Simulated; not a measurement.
# Nb2Te6Mo: a closer look at a trial structure, part 3 of 4

The task, for Nb2Te6Mo: compute bands, density of states and charges, tighten the relaxation, test it by its phonons and see how the gap depends on the level of theory.

DFT PBE, scalar-relativistic, plane waves, PAW.

## Step 5: Linear response at Γ

Contents of input.yaml:

```yaml
crystal:
  lattice:
    - [3.1317488097, 1.8081160184, 7.7605584853]
    - [-3.1317488097, 1.8081160184, 7.7605584853]
    - [0.0, -3.6162320367, 7.7605584853]
  atoms:
    - { symbol: Nb, position: [0.1667215141, 0.1667215141, 0.1667215141] }
    - { symbol: Nb, position: [0.8332784859, 0.8332784859, 0.8332784859] }
    - { symbol: Te, position: [0.7495032488, 0.4201517962, 0.0912830881] }
    - { symbol: Te, position: [0.4201517962, 0.0912830881, 0.7495032488] }
    - { symbol: Te, position: [0.0912830881, 0.7495032488, 0.4201517962] }
    - { symbol: Te, position: [0.2504967512, 0.5798482038, 0.9087169119] }
    - { symbol: Te, position: [0.9087169119, 0.2504967512, 0.5798482038] }
    - { symbol: Te, position: [0.5798482038, 0.9087169119, 0.2504967512] }
    - { symbol: Mo, position: [0.5, 0.5, 0.5] }
basis:
  ecutwfc: 420
kpoints:
  mp_grid: { grid: [6, 6, 6] }
hamiltonian:
  xc: pbe
scf:
  occupations: { method: fermi_dirac, width: 0.15 }
output:
  eigenvalues: true
phonons:
  method: dfpt
  eigenvectors: true
```

Launch:

```console
dft run input.yaml --threads 4 --pin off --max-ram 8192MiB --backend cpu --events-out ev --progress --plain --runs-dir out
```

What it wrote:

```text
Warning: RAYON_NUM_THREADS=4 ignored (pool sized by the plan → 4); use --threads N
band count auto-derived: 84 (N_el = 136.0; filled up to band 68; 82 by the electrons, moments and atoms)
Engine: dft, aarch64-unknown-linux-gnu
Pseudopotentials: kind: paw
Pseudopotential: Nb, paw, valence charge 13, recommended cutoff 420 eV (normal), Nb.paw
Pseudopotential: Te, paw, valence charge 16, recommended cutoff 420 eV (normal), Te.paw
Pseudopotential: Mo, paw, valence charge 14, recommended cutoff 420 eV (normal), Mo.paw
Functional definition: PBE
  parameter kappa = 0.804
  parameter beta = 0.06672455060314922
  exchange = pbe_x(kappa = kappa, mu = beta*pi^2/3)
  correlation = pbe_c(beta = beta)
Crystal: 9 atoms, lattice volume = 263.668 Å³
Basis set: ecut = 420 eV, 5161 PW (Γ), exchange–correlation on 120×120×120 points (8 copies of the dense FFT grid, shifted against one another)
Bands: 84, of which v1, the nominal top of the filled ones, is band 68 counted from 1 (67 counted from 0)
Symmetry: 6 space group operations
k-points: 112 of 216 (irreducible under 1 space group operation, time reversal used)
Non-local potential: Nb, projectors of the file, l = 0: 3, l = 1: 2, l = 2: 2, l = 3: 1
Non-local potential: Te, projectors of the file, l = 0: 2, l = 1: 2, l = 2: 2, l = 3: 2
Non-local potential: Mo, projectors of the file, l = 0: 3, l = 1: 2, l = 2: 2, l = 3: 1
PAW form: soft (Blöchl's): semilocal exchange-correlation on the pseudo side does not see the compensation charge
PAW one-centre angular grid: Nb, 590 points (default); XC on 64 Gauss nodes
PAW one-centre angular grid: Te, 590 points (default); XC on 64 Gauss nodes
PAW one-centre angular grid: Mo, 590 points (default); XC on 64 Gauss nodes
Initial density: superposition of atomic densities (neutral atoms: chi_scale 0, normalization atom), corrected by the library's trained network
Initial wavefunctions: pseudopotential atomic-orbital guess
Functional: x = pbe(κ = 0.804, μ = 0.2195149727645171), c = pbe(β = 0.06672455060314922)
SCF iter   1: F=—  HF=-55943.436696 eV  |F-HF|=—  |Δ(HF+E_count)|=         —  Δρ=2.79e-3  dr2=2.97e-2  ethr=1.77e-3  ⟨swp⟩=7.4  Hψ=36103  notcnv=0
preconditioner: auto → LDOS  [metal: Δε(μ)=0.022 eV  Ē_g=7.214 eV  σ=0.150 eV  W_gap=0.04  n_scr=66 (ndim 8)  ℏωp=16.5 eV  f_vac=0.113  D(μ)=4.77/eV (n_scr^D=28)  β→1.0]
SCF iter   2: F=—  HF=-55943.437500 eV  |F-HF|=—  |Δ(HF+E_count)|=   8.05e-4  Δρ=1.07e-3  dr2=3.88e-3  ethr=2.19e-5  ⟨swp⟩=2.0  Hψ=14702  notcnv=0
SCF iter   3: F=—  HF=-55943.436966 eV  |F-HF|=—  |Δ(HF+E_count)|=   5.35e-4  Δρ=2.93e-4  dr2=4.47e-4  ethr=2.85e-6  ⟨swp⟩=2.0  Hψ=17120  notcnv=0
SCF iter   4: F=—  HF=-55943.436933 eV  |F-HF|=—  |Δ(HF+E_count)|=   3.30e-5  Δρ=8.52e-5  dr2=2.77e-5  ethr=3.29e-7  ⟨swp⟩=3.0  Hψ=19293  notcnv=0
SCF iter   5: F=—  HF=-55943.436927 eV  |F-HF|=—  |Δ(HF+E_count)|=   5.76e-6  Δρ=2.06e-5  dr2=9.53e-7  ethr=2.04e-8  ⟨swp⟩=2.0  Hψ=16744  notcnv=0
SCF iter   6: F=—  HF=-55943.437066 eV  |F-HF|=—  |Δ(HF+E_count)|=   1.39e-4  Δρ=5.45e-6  dr2=6.04e-8  ethr=7.00e-10  ⟨swp⟩=3.3  Hψ=18760  notcnv=0
SCF iter   7: F=—  HF=-55943.437066 eV  |F-HF|=—  |Δ(HF+E_count)|=   3.66e-8  Δρ=1.38e-6  dr2=4.42e-9  ethr=4.44e-11  ⟨swp⟩=2.9  Hψ=19403  notcnv=0
SCF iter   8: F=—  HF=-55943.437066 eV  |F-HF|=—  |Δ(HF+E_count)|=  7.57e-10  Δρ=2.91e-7  dr2=3.64e-10  ethr=3.25e-12  ⟨swp⟩=2.0  Hψ=16657  notcnv=0
SCF iter   9: F=—  HF=-55943.437066 eV  |F-HF|=—  |Δ(HF+E_count)|=  7.28e-11  Δρ=8.25e-8  dr2=1.58e-11  ethr=1.00e-12  ⟨swp⟩=1.0  Hψ=9408  notcnv=0
SCF iter  10: F=-55943.437066 eV  HF=-55943.437066 eV  |F-HF|=1.46e-11  |Δ(HF+E_count)|=  4.37e-11  Δρ=2.87e-8  dr2=2.05e-12  ethr=1.00e-12  ⟨swp⟩=7.7  Hψ=43654  notcnv=0
SCF 1 converged in 10 iterations: F = -55943.437066 eV  dr2 = 2.05e-12
DFPT response loops at Γ: preconditioner auto → Kerker (q_TF=auto, 2.443 Å⁻¹) (partly filled bands, converged f_vac=0.115); β = 1.00, the filter's whole step (`scf.mixing.beta` (0.50) is not read by the response loops under this deck's `scf.mixing.preconditioner`; to damp them name `kerker` or `kerker_dos`, under which they read `scf.mixing.beta`, and type it under 1.00, their step now; both keys bind the ground state too); Broyden in place of MSR1
the response loops of the zone centre start from zero, take more passes and end by a threshold: the memory limit or budget leaves too little room for the subspace of the ground state's own states beside the solves, or none could be made (phonons.method)
```

Wall time 41 min (4 threads of Arm Neoverse V1, shared host).

Time ran out before the run ended; nothing from it is used below.

## Step 6: Level of theory: LDA

Contents of input.yaml:

```yaml
crystal:
  lattice:
    - [3.1338831921, 1.8093483046, 7.8152682]
    - [-3.1338831921, 1.8093483046, 7.8152682]
    - [0.0, -3.6186966091, 7.8152682]
  atoms:
    - { symbol: Nb, position: [0.166726, 0.166726, 0.166726] }
    - { symbol: Nb, position: [0.833274, 0.833274, 0.833274] }
    - { symbol: Te, position: [0.750191, 0.420887, 0.092164] }
    - { symbol: Te, position: [0.420887, 0.092164, 0.750191] }
    - { symbol: Te, position: [0.092164, 0.750191, 0.420887] }
    - { symbol: Te, position: [0.249809, 0.579113, 0.907836] }
    - { symbol: Te, position: [0.907836, 0.249809, 0.579113] }
    - { symbol: Te, position: [0.579113, 0.907836, 0.249809] }
    - { symbol: Mo, position: [0.5, 0.5, 0.5] }
basis:
  ecutwfc: 420
kpoints:
  mp_grid: { grid: [6, 6, 6] }
  band_path:
    path:
      - [[0.0, 0.0, 0.0], [-0.5, -0.5, -0.5], [-0.5, -0.20239932, -0.79760068]]
      - [[-0.20239932, 0.20239932, -0.5], [0.0, 0.0, -0.5], [0.0, 0.0, 0.0], [0.0, 0.35119966, -0.35119966]]
      - [[-0.35119966, 0.0, -0.64880034], [-0.5, 0.0, -0.5], [0.0, 0.0, 0.0]]
    npoints: 14
hamiltonian:
  xc: lda
scf:
  occupations: { method: gaussian, width: 0.1 }
  n_extra_bands: 22
output:
  forces: true
  stress: true
  eigenvalues: true
  populations: true
  dos: { projected: true, de: 0.02, nscf_kmesh: { grid: [8, 8, 8] } }
  bader: true
  write_density: true
  write_potential: true
  elf: true
  volumetric_format: npy
```

Launch:

```console
dft run input.yaml --threads 4 --pin off --max-ram 8192MiB --backend cpu --events-out ev --progress --plain --runs-dir out
```

What it wrote:

```text
Warning: RAYON_NUM_THREADS=4 ignored (pool sized by the plan → 4); use --threads N
scf.n_extra_bands = 22 over 68 filled bands (N_el = 136.0): the run solves 90 bands
[... 5 set-up lines as earlier in the session ...]
Functional definition: SPW92
  exchange = slater_x
  correlation = pw_c
Crystal: 9 atoms, lattice volume = 265.889 Å³
Basis set: ecut = 420 eV, 5211 PW (Γ)
Bands: 90, of which v1, the nominal top of the filled ones, is band 68 counted from 1 (67 counted from 0)
[... 2 set-up lines as earlier in the session ...]
k-points: 40 of 216
[... 4 set-up lines as earlier in the session ...]
PAW frozen core: Nb, regenerated for the run's functional, and the local potential with it (the file was generated under x = pbe(κ = 0.804, μ = 0.2195149727645171), c = pbe(β = 0.06672455060314922))
PAW frozen core: Te, regenerated for the run's functional, and the local potential with it (the file was generated under x = pbe(κ = 0.804, μ = 0.2195149727645171), c = pbe(β = 0.06672455060314922))
PAW frozen core: Mo, regenerated for the run's functional, and the local potential with it (the file was generated under x = pbe(κ = 0.804, μ = 0.2195149727645171), c = pbe(β = 0.06672455060314922))
[... 5 set-up lines as earlier in the session ...]
Functional: x = slater, c = lda
SCF iter   1: F=—  HF=-54693.834289 eV  |F-HF|=—  |Δ(HF+E_count)|=         —  Δρ=5.80e-3  dr2=5.47e-2  ethr=1.77e-3  ⟨swp⟩=6.5  Hψ=14192  notcnv=0  defer=131
preconditioner: auto → LDOS  [metal: Δε(μ)=0.017 eV  Ē_g=8.302 eV  σ=0.100 eV  W_gap=0.10  n_scr=72 (ndim 8)  ℏωp=16.4 eV  f_vac=0.122  D(μ)=4.55/eV (n_scr^D=22)  β→1.0]
SCF iter   2: F=—  HF=-54693.822336 eV  |F-HF|=—  |Δ(HF+E_count)|=   1.20e-2  Δρ=1.97e-3  dr2=1.05e-2  ethr=4.03e-5  ⟨swp⟩=2.0  Hψ=6783  notcnv=0  defer=178
SCF iter   3: F=—  HF=-54693.818946 eV  |F-HF|=—  |Δ(HF+E_count)|=   3.39e-3  Δρ=5.83e-4  dr2=1.14e-3  ethr=7.73e-6  ⟨swp⟩=2.0  Hψ=5772  notcnv=0  defer=178
SCF iter   4: F=—  HF=-54693.818621 eV  |F-HF|=—  |Δ(HF+E_count)|=   3.25e-4  Δρ=1.42e-4  dr2=9.05e-5  ethr=8.36e-7  ⟨swp⟩=2.0  Hψ=5653  notcnv=0  defer=178
SCF iter   5: F=—  HF=-54693.818751 eV  |F-HF|=—  |Δ(HF+E_count)|=   1.30e-4  Δρ=3.87e-5  dr2=4.56e-6  ethr=6.65e-8  ⟨swp⟩=2.0  Hψ=5640  notcnv=0  defer=178
SCF iter   6: F=—  HF=-54693.818751 eV  |F-HF|=—  |Δ(HF+E_count)|=   1.02e-7  Δρ=1.41e-5  dr2=1.06e-6  ethr=3.35e-9  ⟨swp⟩=2.0  Hψ=3650  notcnv=0  defer=178
SCF iter   7: F=-54693.818751 eV  HF=-54693.818751 eV  |F-HF|=2.62e-8  |Δ(HF+E_count)|=   3.93e-8  Δρ=3.51e-6  dr2=3.92e-8  ethr=7.35e-11  ⟨swp⟩=16.2  Hψ=27344  notcnv=0
SCF 1 converged in 7 iterations: F = -54693.818751 eV  dr2 = 3.92e-8
NSCF: frozen V_eff on 101 k-points
NSCF: frozen V_eff on 90 k-points
SCF converged after 7 iterations
Free energy (F): -54693.818751 eV
Harris-Foulkes:  -54693.818751 eV  (|F-HF|=2.62e-8)
Internal energy: -54693.795611 eV  (E = F + TS)
E sigma→0 (E₀):  -54693.807181 eV
Entropy (-TS):   -0.023139 eV (-2.571 meV/atom)
Fermi energy:    9.776942 eV
--- Per-component energies (eV) ---
  E_band       = -2034.160441
  E_kinetic    = 2317.274835
  E_local      = -13432.486030  (includes V_loc(G=0)·N_el)
  E_nonlocal   = -1429.582372
  E_hartree    = 7228.967169
  E_xc         = -1271.889195
  E_vxc        = -1279.943408  (∫ρ·V_xc dr)
  E_paw        = -36081.978508  (= ΣΔE_a)
  E_vpaw       = -2667.358928  (= ΣTr[D̂ρ^β])
  E_aug_tail   = -0.001222  (compensation charges beyond the density's cutoff)
  E_ewald      = -12029.496460
  E_core_change = 5.396172  (= ΣΔE_core)
  E_smearing   = -0.023139  (= −TS)
  E_closure    = 0.000000  (closes the sum)
  Σ components = -54693.818751   (vs F -54693.818751, Δ=0.00e0)
--- Forces (eV/Å), atoms counted from 1 ---
  atom   1  Nb     0.00000000     0.00000000     0.00029106
  atom   2  Nb     0.00000000    -0.00000000    -0.00029106
  atom   3  Te    -0.00930262    -0.01571613     0.49637438
  atom   4  Te    -0.00895926     0.01591437     0.49637438
  atom   5  Te     0.01826187    -0.00019824     0.49637438
  atom   6  Te     0.00930262     0.01571613    -0.49637438
  atom   7  Te    -0.01826187     0.00019824    -0.49637438
  atom   8  Te     0.00895926    -0.01591437    -0.49637438
  atom   9  Mo     0.00000000    -0.00000000    -0.00000000
  max |Σ_I F_I| component: 3.47e-18 eV/Å
--- Stress (GPa, compression-positive) ---
       -4.601428       0.000000      -0.000000
       -0.000000      -4.601428      -0.000000
        0.000000      -0.000000      -4.670127
  P = ⅓ Tr σ = -4.6243 GPa (-46.243 kbar)
--- Band table (eV; the first three rows and the last of 40) ---
  k-point 0: bands = ["-51.0773", "-45.3984", "-45.3900", "-26.8731", "-26.8680", "-26.8680", "-26.8618", "-26.8618", "-26.8556", "-26.8551", "-26.8535", "-26.8535", "-26.8531", "-26.8531", "-26.8505", "-26.8224", "-26.8224", "-26.8209", "-26.8165", "-26.8165", "-26.8152", "-26.8140", "-26.8099", "-26.8099", "-26.8093", "-26.8093", "-26.8089", "-26.7899", "-26.7888", "-26.7816", "-26.7816", "-26.7815", "-26.7815", "-25.2482", "-25.2482", "-25.1301", "-21.5935", "-21.5935", "-21.5202", "-21.5202", "-21.4767", "-21.4416", "-2.8725", "-1.9885", "-0.7931", "-0.7931", "-0.7750", "-0.7750", "4.5191", "5.3159", "5.5625", "5.5627", "5.5627", "5.5653", "5.5653", "6.5593", "6.8086", "7.1363", "7.1363", "7.2086", "7.2086", "7.7636", "7.7636", "8.3443", "9.0441", "9.6539", "9.6539", "10.4469", "10.4469", "10.7368", "10.7503", "10.7503", "11.0723", "11.0723", "11.1780", "12.6407", "12.6407", "13.0331", "13.0331", "13.5157", "13.5157", "14.3125", "14.5571", "14.7283", "15.6192", "15.9510", "15.9510", "16.1421", "16.1421", "16.6508"]
  k-point 1: bands = ["-51.0773", "-45.3979", "-45.3905", "-26.8742", "-26.8675", "-26.8668", "-26.8618", "-26.8606", "-26.8583", "-26.8578", "-26.8553", "-26.8528", "-26.8526", "-26.8505", "-26.8492", "-26.8227", "-26.8219", "-26.8219", "-26.8159", "-26.8154", "-26.8153", "-26.8134", "-26.8107", "-26.8105", "-26.8092", "-26.8092", "-26.8089", "-26.7893", "-26.7882", "-26.7822", "-26.7821", "-26.7815", "-26.7813", "-25.2482", "-25.2481", "-25.1301", "-21.5951", "-21.5899", "-21.5240", "-21.5185", "-21.4746", "-21.4437", "-2.7498", "-1.9230", "-0.9387", "-0.9166", "-0.8666", "-0.7644", "4.6821", "4.8346", "5.1112", "5.5000", "5.5643", "6.2824", "6.4762", "6.6367", "6.8340", "6.9966", "7.1292", "7.2259", "7.3997", "7.5870", "7.8006", "8.5613", "9.0211", "9.3803", "9.4261", "9.9686", "10.3227", "10.4984", "10.7745", "10.9688", "11.2184", "11.2438", "11.4402", "11.9972", "12.2445", "12.9162", "13.2175", "13.4016", "13.4873", "14.6484", "14.7551", "14.7960", "15.3119", "15.6078", "16.1947", "16.3446", "16.5076", "17.2715"]
  k-point 2: bands = ["-51.0773", "-45.3967", "-45.3918", "-26.8762", "-26.8661", "-26.8648", "-26.8619", "-26.8611", "-26.8606", "-26.8585", "-26.8574", "-26.8530", "-26.8526", "-26.8484", "-26.8477", "-26.8233", "-26.8227", "-26.8207", "-26.8161", "-26.8148", "-26.8147", "-26.8121", "-26.8121", "-26.8110", "-26.8098", "-26.8089", "-26.8088", "-26.7877", "-26.7864", "-26.7835", "-26.7827", "-26.7823", "-26.7812", "-25.2483", "-25.2481", "-25.1300", "-21.5982", "-21.5816", "-21.5327", "-21.5155", "-21.4692", "-21.4489", "-2.3987", "-1.7366", "-1.3016", "-1.1501", "-1.1123", "-0.7920", "4.4183", "5.1429", "5.3579", "5.4946", "5.6847", "6.5489", "6.5908", "6.6051", "6.9594", "7.1387", "7.1639", "7.6258", "7.8827", "7.9297", "7.9893", "8.1976", "8.2920", "9.0484", "9.3956", "9.4989", "10.0993", "10.4160", "10.7487", "10.9147", "11.2319", "11.4946", "11.5832", "11.7108", "12.3881", "12.7125", "12.8104", "13.4500", "13.5548", "14.0063", "14.6208", "15.3110", "15.4686", "15.6161", "16.3791", "17.1753", "17.4347", "17.4696"]
  k-point 39: bands = ["-51.0773", "-45.3984", "-45.3900", "-26.8731", "-26.8680", "-26.8680", "-26.8618", "-26.8618", "-26.8556", "-26.8551", "-26.8535", "-26.8535", "-26.8531", "-26.8531", "-26.8505", "-26.8224", "-26.8224", "-26.8208", "-26.8165", "-26.8165", "-26.8153", "-26.8139", "-26.8100", "-26.8100", "-26.8091", "-26.8091", "-26.8090", "-26.7897", "-26.7890", "-26.7815", "-26.7815", "-26.7815", "-26.7815", "-25.2482", "-25.2482", "-25.1301", "-21.5935", "-21.5935", "-21.5202", "-21.5202", "-21.4767", "-21.4416", "-2.7864", "-2.1185", "-0.7941", "-0.7941", "-0.7733", "-0.7733", "5.0623", "5.2708", "5.5137", "5.5643", "5.5643", "5.5681", "5.5681", "6.6460", "6.8986", "6.9997", "7.1245", "7.1245", "7.1716", "7.1716", "7.7678", "7.7678", "9.6548", "9.6593", "9.6593", "10.5757", "10.5757", "10.7563", "10.8995", "10.8995", "11.0285", "11.0285", "11.1709", "12.3818", "12.3818", "12.7519", "12.7519", "13.5885", "13.5885", "13.9456", "14.1794", "15.4394", "16.5179", "16.5710", "16.5710", "16.7203", "16.7754", "16.7754"]
--- Löwdin populations: 9 sites ---
  site symbol       q [e]
     0     Nb     12.9672
     1     Nb     12.9672
     2     Te     15.9263
     3     Te     15.9263
     4     Te     15.9263
     5     Te     15.9263
     6     Te     15.9263
     7     Te     15.9263
     8     Mo     13.9955
  spilling = 0.003768 (of n_electrons = 136.000000)
--- Bader charges: 9 sites ---
  site symbol  charge [e]  shift [e]
     0     Nb      1.0400     0.0004
     1     Nb      1.0399     0.0004
     2     Te     -0.4384     0.0002
     3     Te     -0.4384     0.0002
     4     Te     -0.4384     0.0002
     5     Te     -0.4384     0.0002
     6     Te     -0.4384     0.0002
     7     Te     -0.4384     0.0002
     8     Mo      0.5505     0.0004
  estimated error of the sums over rays = 8.8e-4 e
```

It took 1.7 min on 4 threads of Arm Neoverse V1, shared host; peak memory 1.8 GiB.

By site:

| atom | Löwdin electrons | Bader charge (e) | Bader volume (Å³) |
| --- | --- | --- | --- |
| Nb1 | 12.97 | +1.04 | 16.2 |
| Nb2 | 12.97 | +1.04 | 16.2 |
| Te3 | 15.93 | -0.44 | 36.0 |
| Te4 | 15.93 | -0.44 | 36.0 |
| Te5 | 15.93 | -0.44 | 36.0 |
| Te6 | 15.93 | -0.44 | 36.0 |
| Te7 | 15.93 | -0.44 | 36.0 |
| Te8 | 15.93 | -0.44 | 36.0 |
| Mo9 | 14.00 | +0.55 | 17.3 |

The Löwdin counts miss 0.51 of the 136 electrons, which the atomic orbitals do not span, so they are no charges.

bands.tsv at the labelled points (eV, zero at the Fermi level; the bands nearest the Fermi level):

```tsv
point	band 65	band 66	band 67	band 68	band 69	band 70	band 71	band 72
Γ	-0.73	-0.12	-0.12	0.67	0.67	0.96	0.97	0.97
T	-0.12	-0.12	-0.12	0.80	0.80	0.98	1.12	1.12
H2	-1.06	-0.81	-0.70	-0.50	-0.43	0.96	1.08	1.26
H0	-1.06	-0.81	-0.70	-0.50	-0.43	0.96	1.08	1.26
L	-1.19	-1.17	-0.46	-0.30	0.04	0.63	0.91	1.17
Γ	-0.73	-0.12	-0.12	0.67	0.67	0.96	0.97	0.97
S0	-0.98	-0.88	-0.65	-0.62	-0.51	0.95	1.11	1.21
S2	-0.98	-0.88	-0.65	-0.62	-0.51	0.95	1.11	1.21
F	-1.28	-1.04	-0.55	-0.18	0.18	0.51	0.79	1.31
Γ	-0.73	-0.12	-0.12	0.67	0.67	0.96	0.97	0.97
```

States per cell in windows of 1 eV, from dos.tsv and pdos.tsv (zero at the Fermi level):

| from | to | total | Nb 4d | Te 5p | Mo 4d |
| --- | --- | --- | --- | --- | --- |
| -5 | -4 | 7.68 | 0.97 | 5.48 | 0.53 |
| -4 | -3 | 7.42 | 1.30 | 4.65 | 0.89 |
| -3 | -2 | 9.83 | 2.11 | 5.93 | 1.28 |
| -2 | -1 | 7.69 | 1.81 | 4.63 | 0.86 |
| -1 | 0 | 5.94 | 1.80 | 2.41 | 1.56 |
| 0 | 1 | 5.06 | 1.84 | 1.71 | 1.31 |
| 1 | 2 | 9.11 | 4.86 | 2.60 | 1.30 |
| 2 | 3 | 5.47 | 1.40 | 2.15 | 1.19 |
| 3 | 4 | 6.37 | 2.14 | 2.68 | 0.39 |
| 4 | 5 | 2.29 | 0.14 | 0.26 | 0.04 |
| 5 | 6 | 6.02 | 0.24 | 0.68 | 0.08 |

Below -5 eV lie 97 or so more states.

The maps below are laid out on this run's own conventional cell (a, b, c = 6.268, 6.268, 23.446 Å).

Density in a lattice plane of the grid's cell (edges 6.27 and 23.45 Å, at 0.000 of the third edge), which holds Nb and Te and Mo.

Values in e/Å³, 12 rows by 6 columns:
```
 0.10  0.12  0.06  0.51 16.21  0.52
 4.31  0.50  0.12  0.14  0.12  0.50
 0.10  0.52 16.22  0.51  0.06  0.12
 0.01  0.02  0.03  0.02  0.03  0.02
 0.10  0.12  0.06  0.45 16.19  0.57
 6.35  0.53  0.12  0.14  0.12  0.53
 0.10  0.57 16.19  0.45  0.06  0.12
 0.01  0.02  0.03  0.02  0.03  0.02
 0.10  0.12  0.06  0.51 16.22  0.52
 4.31  0.50  0.12  0.14  0.12  0.50
 0.10  0.52 16.21  0.51  0.06  0.12
 0.01  0.02  0.03  0.02  0.03  0.02
```
Columns run along the first of these edges and rows up along the second, over one cell in 6 and 12 even steps from the bottom left corner. Atoms in the plane (fractional): Nb at (0.00, 0.83), Nb at (0.00, 0.17), Te at (0.66, 0.25), Te at (0.67, 0.58), Te at (0.67, 0.91), Te at (0.34, 0.75), Te at (0.33, 0.09), Te at (0.33, 0.42), Mo at (0.00, 0.50).

ELF in the same plane.

Ten even steps from '0' (0.00) to '9' (0.80):
```
000878
230607
721462
746611
260602
079700
000183
110717
230737
333433
273703
171701
038100
000797
220606
711664
726412
270603
087800
001010
```
Columns run along the first of these edges and rows up along the second, over one cell in 6 and 20 even steps from the bottom left corner. Atoms in the plane (fractional): Nb at (0.00, 0.83), Nb at (0.00, 0.17), Te at (0.66, 0.25), Te at (0.67, 0.58), Te at (0.67, 0.91), Te at (0.34, 0.75), Te at (0.33, 0.09), Te at (0.33, 0.42), Mo at (0.00, 0.50).

Both are smooth fields of the valence electrons: close to the nuclei they are not physical.

Outside the cores ELF peaks at 0.82 beside Te, off the lines to its neighbours, 1.5 Å from Te; 0.64 on the Te–Nb line, 1.2 Å from Te; 0.60 on the Te–Mo line, 1.3 Å from Te.

[end of part 3 of 4]
